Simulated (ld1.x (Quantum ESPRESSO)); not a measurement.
# A PAW potential for europium, from input to tests, part 2 of 2

Task: generate the file, and judge it by its errors in other configurations, its logarithmic derivatives, its ghosts and its cutoff.

ld1.x (Quantum ESPRESSO) 7.5; PBE, scalar-relativistic. The steps go on from the part before.

## Step 3: Transferability test

Input file Eu.test.in:

```
 &input
   title='Eu', zed=63., rel=1, dft='PBE', iswitch=2,
   config='[Xe] 4f7 5d0 6s2 6p0'
 /
 &test
   file_pseudo='Eu.UPF', nconf=8,
   configts(1)='4f7 5s2 5p6 5d0 6s2 6p0',
   configts(2)='4f7 5s2 5p6 5d0 6s1 6p0',
   configts(3)='4f7 5s2 5p6 5d0 6s0 6p0',
   configts(4)='4f6 5s2 5p6 5d0 6s0 6p0',
   configts(5)='4f7 5s2 5p6 5d1 6s1 6p0',
   configts(6)='4f7 5s2 5p6 5d0 6s1 6p1',
   configts(7)='4f7 5s2 5p6 5d0 6s0 6p1',
   configts(8)='4f7 5s1 5p6 5d0 6s2 6p0'
 /
```

The run is started by

```sh
ld1.x < Eu.test.in > Eu.test.out
```

Eu.test.out, the pseudopotential blocks:

```text
     ---------------------- Testing the pseudopotential ----------------------

     Eu
     scalar relativistic calculation

     atomic number is 63.00   valence charge is 17.00
     dft =SLA  PW   PBX  PBC   lsd =0 sic =0 latt =0  beta=0.20 tr2=1.0E-14
     mesh =1261 r(mesh) = 100.16965 xmin = -7.00 dx = 0.01250

     n l     nl             e AE (Ry)        e PS (Ry)    De AE-PS (Ry)
     4 3     4F   1( 7.00)       -0.19965       -0.19973        0.00007
     1 0     5S   1( 2.00)       -3.28277       -3.28284        0.00008
     2 1     5P   1( 6.00)       -1.74730       -1.74736        0.00006
     3 2     5D   1( 0.00)       -0.11443       -0.11447        0.00004
     2 0     6S   1( 2.00)       -0.26626       -0.26629        0.00003
     3 1     6P   1( 0.00)       -0.08792       -0.08794        0.00003

     eps = 5.7E-15  iter = 12

     Etot =  -21688.134426 Ry,  -10844.067213 Ha, -295082.101416 eV
     Etotps =  -641.978106 Ry,    -320.989053 Ha,   -8734.557098 eV

     Ekin =     369.544105 Ry,     184.772052 Ha,    5027.903683 eV
     Encl =    -704.757615 Ry,    -352.378807 Ha,   -9588.715833 eV
     Ehrt =     177.234385 Ry,      88.617192 Ha,    2411.396652 eV
     Ecxc =    -483.998980 Ry,    -241.999490 Ha,   -6585.141599 eV
     (Ecc =    -100.702623 Ry,     -50.351312 Ha,   -1370.128990 eV)

     ---------------------- End of pseudopotential test ----------------------

     ---------------------- Testing the pseudopotential ----------------------

     Eu
     scalar relativistic calculation

     atomic number is 63.00   valence charge is 17.00
     dft =SLA  PW   PBX  PBC   lsd =0 sic =0 latt =0  beta=0.20 tr2=1.0E-14
     mesh =1261 r(mesh) = 100.16965 xmin = -7.00 dx = 0.01250

     n l     nl             e AE (Ry)        e PS (Ry)    De AE-PS (Ry)
     4 3     4F   1( 7.00)       -0.65419       -0.65348       -0.00071
     1 0     5S   1( 2.00)       -3.74202       -3.74207        0.00005
     2 1     5P   1( 6.00)       -2.20537       -2.20551        0.00014
     3 2     5D   1( 0.00)       -0.52385       -0.52386        0.00002
     2 0     6S   1( 1.00)       -0.62670       -0.62672        0.00003
     3 1     6P   1( 0.00)       -0.39243       -0.39219       -0.00024

     eps = 6.3E-15  iter = 13

     Etot =  -21687.692061 Ry,  -10843.846031 Ha, -295076.082731 eV
     Etotps =  -641.535529 Ry,    -320.767765 Ha,   -8728.535541 eV
     dEtot_ae =       0.442365 Ry
     dEtot_ps =       0.442576 Ry,   Delta E=      -0.000211 Ry

     Ekin =     369.309570 Ry,     184.654785 Ha,    5024.712672 eV
     Encl =    -696.877798 Ry,    -348.438899 Ha,   -9481.505460 eV
     Ehrt =     169.764285 Ry,      84.882143 Ha,    2309.760767 eV
     Ecxc =    -483.731587 Ry,    -241.865793 Ha,   -6581.503520 eV
     (Ecc =    -100.702623 Ry,     -50.351312 Ha,   -1370.128990 eV)

     ---------------------- End of pseudopotential test ----------------------

     ---------------------- Testing the pseudopotential ----------------------

     Eu
     scalar relativistic calculation

     atomic number is 63.00   valence charge is 17.00
     dft =SLA  PW   PBX  PBC   lsd =0 sic =0 latt =0  beta=0.20 tr2=1.0E-14
     mesh =1261 r(mesh) = 100.16965 xmin = -7.00 dx = 0.01250

     n l     nl             e AE (Ry)        e PS (Ry)    De AE-PS (Ry)
     4 3     4F   1( 7.00)       -1.18690       -1.18546       -0.00145
     1 0     5S   1( 2.00)       -4.28010       -4.28026        0.00016
     2 1     5P   1( 6.00)       -2.73905       -2.73931        0.00026
     3 2     5D   1( 0.00)       -1.00115       -1.00121        0.00006
     2 0     6S   1( 0.00)       -1.02646       -1.02655        0.00009
     3 1     6P   1( 0.00)       -0.72712       -0.72517       -0.00195

     eps = 4.4E-16  iter = 23

     Etot =  -21686.866256 Ry,  -10843.433128 Ha, -295064.847080 eV
     Etotps =  -640.709389 Ry,    -320.354694 Ha,   -8717.295322 eV
     dEtot_ae =       1.268170 Ry
     dEtot_ps =       1.268717 Ry,   Delta E=      -0.000547 Ry

     Ekin =     368.681627 Ry,     184.340813 Ha,    5016.169073 eV
     Encl =    -687.416166 Ry,    -343.708083 Ha,   -9352.773397 eV
     Ehrt =     161.477342 Ry,      80.738671 Ha,    2197.011162 eV
     Ecxc =    -483.452192 Ry,    -241.726096 Ha,   -6577.702161 eV
     (Ecc =    -100.702623 Ry,     -50.351312 Ha,   -1370.128990 eV)

     ---------------------- End of pseudopotential test ----------------------

     ---------------------- Testing the pseudopotential ----------------------

     Eu
     scalar relativistic calculation

     atomic number is 63.00   valence charge is 17.00
     dft =SLA  PW   PBX  PBC   lsd =0 sic =0 latt =0  beta=0.20 tr2=1.0E-14
     mesh =1261 r(mesh) = 100.16965 xmin = -7.00 dx = 0.01250

     n l     nl             e AE (Ry)        e PS (Ry)    De AE-PS (Ry)
     4 3     4F   1( 6.00)       -2.43265       -2.46609        0.03344  !
     1 0     5S   1( 2.00)       -5.35666       -5.36023        0.00357
     2 1     5P   1( 6.00)       -3.74331       -3.74085       -0.00246
     3 2     5D   1( 0.00)       -1.80639       -1.80639        0.00000
     2 0     6S   1( 0.00)       -1.63452       -1.63525        0.00073
     3 1     6P   1( 0.00)       -1.24859       -1.24252       -0.00607  !

     eps = 4.9E-15  iter = 24

     Etot =  -21685.072764 Ry,  -10842.536382 Ha, -295040.445375 eV
     Etotps =  -638.903993 Ry,    -319.451997 Ha,   -8692.731670 eV
     dEtot_ae =       3.061663 Ry
     dEtot_ps =       3.074112 Ry,   Delta E=      -0.012450 Ry

     Ekin =     359.310110 Ry,     179.655055 Ha,    4888.663093 eV
     Encl =    -661.137985 Ry,    -330.568992 Ha,   -8995.240532 eV
     Ehrt =     144.763216 Ry,      72.381608 Ha,    1969.603887 eV
     Ecxc =    -481.839334 Ry,    -240.919667 Ha,   -6555.758118 eV
     (Ecc =    -100.702623 Ry,     -50.351312 Ha,   -1370.128990 eV)

     ---------------------- End of pseudopotential test ----------------------

     ---------------------- Testing the pseudopotential ----------------------

     Eu
     scalar relativistic calculation

     atomic number is 63.00   valence charge is 17.00
     dft =SLA  PW   PBX  PBC   lsd =0 sic =0 latt =0  beta=0.20 tr2=1.0E-14
     mesh =1261 r(mesh) = 100.16965 xmin = -7.00 dx = 0.01250

     n l     nl             e AE (Ry)        e PS (Ry)    De AE-PS (Ry)
     4 3     4F   1( 7.00)       -0.13039       -0.13042        0.00003
     1 0     5S   1( 2.00)       -3.20678       -3.20673       -0.00005
     2 1     5P   1( 6.00)       -1.67672       -1.67693        0.00021
     3 2     5D   1( 1.00)       -0.07829       -0.07834        0.00005
     2 0     6S   1( 1.00)       -0.24265       -0.24276        0.00010
     3 1     6P   1( 0.00)       -0.07912       -0.07912        0.00000

     eps = 7.5E-15  iter = 17

     Etot =  -21687.975562 Ry,  -10843.987781 Ha, -295079.939950 eV
     Etotps =  -641.819116 Ry,    -320.909558 Ha,   -8732.393938 eV
     dEtot_ae =       0.158865 Ry
     dEtot_ps =       0.158989 Ry,   Delta E=      -0.000124 Ry

     Ekin =     369.255063 Ry,     184.627532 Ha,    5023.971074 eV
     Encl =    -705.383669 Ry,    -352.691834 Ha,   -9597.233731 eV
     Ehrt =     178.385474 Ry,      89.192737 Ha,    2427.058020 eV
     Ecxc =    -484.075985 Ry,    -242.037993 Ha,   -6586.189301 eV
     (Ecc =    -100.702623 Ry,     -50.351312 Ha,   -1370.128990 eV)

     ---------------------- End of pseudopotential test ----------------------

     ---------------------- Testing the pseudopotential ----------------------

     Eu
     scalar relativistic calculation

     atomic number is 63.00   valence charge is 17.00
     dft =SLA  PW   PBX  PBC   lsd =0 sic =0 latt =0  beta=0.20 tr2=1.0E-14
     mesh =1261 r(mesh) = 100.16965 xmin = -7.00 dx = 0.01250

     n l     nl             e AE (Ry)        e PS (Ry)    De AE-PS (Ry)
     4 3     4F   1( 7.00)       -0.29615       -0.29459       -0.00156
     1 0     5S   1( 2.00)       -3.38281       -3.38315        0.00033
     2 1     5P   1( 6.00)       -1.84625       -1.84603       -0.00022
     3 2     5D   1( 0.00)       -0.18669       -0.18669       -0.00000
     2 0     6S   1( 1.00)       -0.32010       -0.32019        0.00009
     3 1     6P   1( 1.00)       -0.13127       -0.13135        0.00008

     eps = 5.7E-15  iter = 19

     Etot =  -21687.950856 Ry,  -10843.975428 Ha, -295079.603810 eV
     Etotps =  -641.794434 Ry,    -320.897217 Ha,   -8732.058123 eV
     dEtot_ae =       0.183571 Ry
     dEtot_ps =       0.183671 Ry,   Delta E=      -0.000101 Ry

     Ekin =     369.727728 Ry,     184.863864 Ha,    5030.402007 eV
     Encl =    -703.233876 Ry,    -351.616938 Ha,   -9567.984314 eV
     Ehrt =     175.649535 Ry,      87.824768 Ha,    2389.833673 eV
     Ecxc =    -483.937821 Ry,    -241.968911 Ha,   -6584.309489 eV
     (Ecc =    -100.702623 Ry,     -50.351312 Ha,   -1370.128990 eV)

     ---------------------- End of pseudopotential test ----------------------

     ---------------------- Testing the pseudopotential ----------------------

     Eu
     scalar relativistic calculation

     atomic number is 63.00   valence charge is 17.00
     dft =SLA  PW   PBX  PBC   lsd =0 sic =0 latt =0  beta=0.20 tr2=1.0E-14
     mesh =1261 r(mesh) = 100.16965 xmin = -7.00 dx = 0.01250

     n l     nl             e AE (Ry)        e PS (Ry)    De AE-PS (Ry)
     4 3     4F   1( 7.00)       -0.74544       -0.74351       -0.00192
     1 0     5S   1( 2.00)       -3.83637       -3.83860        0.00223
     2 1     5P   1( 6.00)       -2.29765       -2.29861        0.00096
     3 2     5D   1( 0.00)       -0.59438       -0.59516        0.00078
     2 0     6S   1( 0.00)       -0.67915       -0.67985        0.00070
     3 1     6P   1( 1.00)       -0.44195       -0.44229        0.00034

     eps = 2.1E-15  iter = 18

     Etot =  -21687.456187 Ry,  -10843.728094 Ha, -295072.873505 eV
     Etotps =  -641.299266 Ry,    -320.649633 Ha,   -8725.321018 eV
     dEtot_ae =       0.678239 Ry
     dEtot_ps =       0.678839 Ry,   Delta E=      -0.000600 Ry

     Ekin =     369.643366 Ry,     184.821683 Ha,    5029.254205 eV
     Encl =    -695.571415 Ry,    -347.785708 Ha,   -9463.731218 eV
     Ehrt =     168.308826 Ry,      84.154413 Ha,    2289.958238 eV
     Ecxc =    -483.680044 Ry,    -241.840022 Ha,   -6580.802243 eV
     (Ecc =    -100.702623 Ry,     -50.351312 Ha,   -1370.128990 eV)

     ---------------------- End of pseudopotential test ----------------------

     ---------------------- Testing the pseudopotential ----------------------

     Eu
     scalar relativistic calculation

     atomic number is 63.00   valence charge is 17.00
     dft =SLA  PW   PBX  PBC   lsd =0 sic =0 latt =0  beta=0.20 tr2=1.0E-14
     mesh =1261 r(mesh) = 100.16965 xmin = -7.00 dx = 0.01250

     n l     nl             e AE (Ry)        e PS (Ry)    De AE-PS (Ry)
     4 3     4F   1( 7.00)       -1.07007       -1.07056        0.00048
     1 0     5S   1( 1.00)       -4.12721       -4.12895        0.00174
     2 1     5P   1( 6.00)       -2.54792       -2.54905        0.00113
     3 2     5D   1( 0.00)       -0.73073       -0.73124        0.00050
     2 0     6S   1( 2.00)       -0.74035       -0.74038        0.00002
     3 1     6P   1( 0.00)       -0.46494       -0.46104       -0.00390

     eps = 2.5E-15  iter = 26

     Etot =  -21684.443621 Ry,  -10842.221811 Ha, -295031.885456 eV
     Etotps =  -638.283821 Ry,    -319.141910 Ha,   -8684.293788 eV
     dEtot_ae =       3.690805 Ry
     dEtot_ps =       3.694285 Ry,   Delta E=      -0.003480 Ry

     Ekin =     365.746376 Ry,     182.873188 Ha,    4976.232958 eV
     Encl =    -684.705732 Ry,    -342.352866 Ha,   -9315.896073 eV
     Ehrt =     163.824907 Ry,      81.912453 Ha,    2228.951405 eV
     Ecxc =    -483.149371 Ry,    -241.574686 Ha,   -6573.582079 eV
     (Ecc =    -100.702623 Ry,     -50.351312 Ha,   -1370.128990 eV)

     ---------------------- End of pseudopotential test ----------------------
```

Excitation and ionisation energies from 4f7 5s2 5p6 5d0 6s2 6p0, with the error of the potential.

```tsv
valence configuration	charge	ΔE all-electron (eV)	error AE − PS (meV)
4f7 5s2 5p6 5d0 6s1 6p0	+1	6.019	-2.9
4f7 5s2 5p6 5d0 6s0 6p0	+2	17.254	-7.4
4f6 5s2 5p6 5d0 6s0 6p0	+3	41.656	-169
4f7 5s2 5p6 5d1 6s1 6p0	0	2.161	-1.7
4f7 5s2 5p6 5d0 6s1 6p1	0	2.498	-1.4
4f7 5s2 5p6 5d0 6s0 6p1	+1	9.228	-8.2
4f7 5s1 5p6 5d0 6s2 6p0	+1	50.216	-47
```

## Step 4: Logarithmic derivatives

Taken from the files of the generation run. The phase is arctan(r·u′/u) with u = r·R, unwrapped, with energies in Ry. A pole is an energy at which the radial function vanishes at the test radius. The pseudo phase is shifted by a multiple of π to meet the all-electron one at the reference energy. Levels narrower than the energy grid can be missing from the poles. Left out: s, p, where the overlap operator is not positive , so their phases aren't trusted. The last column is the largest difference on the grid between −1 and +1 Ry.

| channel | radius (bohr) | reference (Ry) | poles AE | poles PS | window around the reference with phases within 0.05 rad (Ry) | largest difference near zero (rad) |
| --- | --- | --- | --- | --- | --- | --- |
| d | 2.75 | -0.11 | 0.99 | 0.99, 4.95 | below 3.1 | 0.000 |
| f | 2.75 | -0.20 | -0.14, 4.04 | -0.14, 4.05 | the whole range | 0.000 |

Phases (rad) along the scan:

```
E (Ry)    f AE    f PS    d AE    d PS
 -5.00   1.419   1.419   1.404   1.404
 -4.48   1.411   1.411   1.394   1.393
 -3.96   1.403   1.403   1.381   1.381
 -3.44   1.393   1.393   1.366   1.366
 -2.92   1.380   1.380   1.346   1.345
 -2.40   1.365   1.365   1.318   1.317
 -1.88   1.345   1.345   1.276   1.276
 -1.36   1.317   1.317   1.203   1.203
 -0.84   1.268   1.268   1.037   1.037
 -0.32   0.968   0.968   0.339   0.338
  0.20  -1.862  -1.862  -1.150  -1.150
  0.72  -2.010  -2.010  -1.494  -1.494
  1.24  -2.281  -2.281  -1.622  -1.622
  1.76  -3.117  -3.117  -1.709  -1.710
  2.28  -4.131  -4.131  -1.800  -1.804
  2.80  -4.468  -4.468  -1.939  -1.958
  3.32  -4.607  -4.607  -2.256  -2.400
  3.84  -4.687  -4.687  -3.259  -3.850
  4.36  -4.747  -4.747  -4.151  -4.462
  4.88  -4.803  -4.803  -4.424  -4.684
```

## Step 5: Plane-wave convergence, by spherical Bessel functions

This step uses the generator's waves and projectors in a separate script. Basis: spherical Bessel functions vanishing at 20 bohr, q² up to the cutoff; potential fixed at the reference.

No cutoffs are read. The overlap operator is not positive in s, p (lowest eigenvalue -0.448), so the test is not defined there. The ghost test is not conclusive.

## Step 6: Results

This closing draws on all 2 parts.

```
                                                quantity                                  value
                                                 cutoffs                         not determined
                                            bound ghosts                         not determined
                            largest test error (AE − PS)  -169 meV, for 4f6 5s2 5p6 5d0 6s0 6p0
largest phase difference near zero energy, channels read                              0.000 rad
         lowest eigenvalue of the overlap (Bessel basis)                             -0.448 (p)
```

**Reading.** The overlap operator is not positive definite in s, p, so a plane-wave run would break down once the basis is large enough. By total energies transferability is poor: the largest error is 169 meV on 41.7 eV, for 4f6 5s2 5p6 5d0 6s0 6p0. No cutoffs are read. Ghosts could not be judged. Near zero energy the phases of the channels with partial waves that could be evaluated agree within 0.001 rad. These are tests on the free atom; a crystal test is still owed.

Run time: the calculation behind this needed 2.6 s on one thread (processor not recorded).
